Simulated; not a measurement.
Debugging an atomisation energy of BCl2H2N, SMILES NB(Cl)Cl (Python API).

The script, `bcl2h2n_tae.py`:
```python
"""Atomisation energy of BCl2H2N at the given geometry."""

from collections import Counter

import dft as az
from ase import Atoms


def total_energy(molecule, charge=0, unpaired=0):
    calc = molecule.calculation().basis(gaussian="aug-cc-pVDZ").functional("cam_b3lyp")
    if charge:
        calc = calc.charge(charge)
    if unpaired:
        calc = calc.spin("collinear", total=unpaired)
    return calc.run(outdir="tmp").report["free_energy_ev"]


def main() -> None:
    atoms = Atoms(["N", "B", "Cl", "Cl", "H", "H"], positions=[
        [0.5723, 0.7623, 0.1505],
        [-0.3725, -0.3414, -0.3176],
        [-2.1788, -0.022, -0.7051],
        [0.3951, -2.0269, -0.5333],
        [1.4772, 0.41, 0.3049],
        [0.1489, 1.1541, 1.0544],
    ])
    mol = az.Crystal.molecule_from_ase(atoms)

    # Hund ground states
    unpaired = {"N": 3, "B": 1, "Cl": 1, "H": 1}
    counts = Counter(site.symbol for site in mol.cartesian_sites)
    atom_energy = {s: total_energy(az.Crystal.molecule().atom(s, (0, 0, 0)), 0, unpaired[s]) for s in counts}
    whole = total_energy(mol, 0, 0)
    for s, e in atom_energy.items():
        print(f"{s:2s} x{counts[s]}  {e:14.5f} eV")
    print(f"BCl2H2N: {whole:.5f} eV")
    split = sum(counts[s] * e for s, e in atom_energy.items()) - whole
    print(f"atomisation energy (no zero-point term): {96.485332 * split:.1f} kJ/mol, {split / sum(counts.values()):.3f} eV an atom")


if __name__ == "__main__":
    main()
```

```console
$ python bcl2h2n_tae.py
Traceback (most recent call last):
  File "bcl2h2n_tae.py", line 42, in <module>
    main()
    ~~~~^^
  File "bcl2h2n_tae.py", line 32, in main
    atom_energy = {s: total_energy(az.Crystal.molecule().atom(s, (0, 0, 0)), 0, unpaired[s]) for s in counts}
                      ~~~~~~~~~~~~^^^^^^^^^^^^^^^^^^^^^^^^^^^^^^^^^^^^^^^^^^^^^^^^^^^^^^^^^^
  File "bcl2h2n_tae.py", line 15, in total_energy
    return calc.run(outdir="tmp").report["free_energy_ev"]
           ~~~~~~~~^^^^^^^^^^^^^^
TypeError: Calculation.run() got an unexpected keyword argument 'outdir'
$ echo $?
1
```

Find the fault and give the corrected script.

The fault: run() has no such keyword. Mended:

```diff
--- before
+++ after
@@ -14,3 +14,3 @@
         calc = calc.spin("collinear", total=unpaired)
-    return calc.run(outdir="tmp").report["free_energy_ev"]
+    return calc.run().report["free_energy_ev"]
```

After the fix:

```console
$ python bcl2h2n_tae.py
N  x1     -1484.98944 eV
B  x1      -670.44106 eV
Cl x2    -12521.60614 eV
H  x2       -13.55985 eV
BCl2H2N: -27247.24246 eV
atomisation energy (no zero-point term): 2072.5 kJ/mol, 3.580 eV an atom
```

Caveats:
- Total energies depend on the basis set; only differences at equal settings carry meaning.
- The geometry is a force-field or estimated start, not a minimum of this method, and the basis set is short of its limit. All parts are taken at fixed geometry, without zero-point energy.
- For Al to Cl the sets with a tight d function, cc-pV(X+d)Z, are usual.
- Timing: 4.2 s on 1 thread of Intel(R) Xeon(R) Platinum 8488C (Sapphire Rapids), on a shared host, peak memory 0.35 GiB.
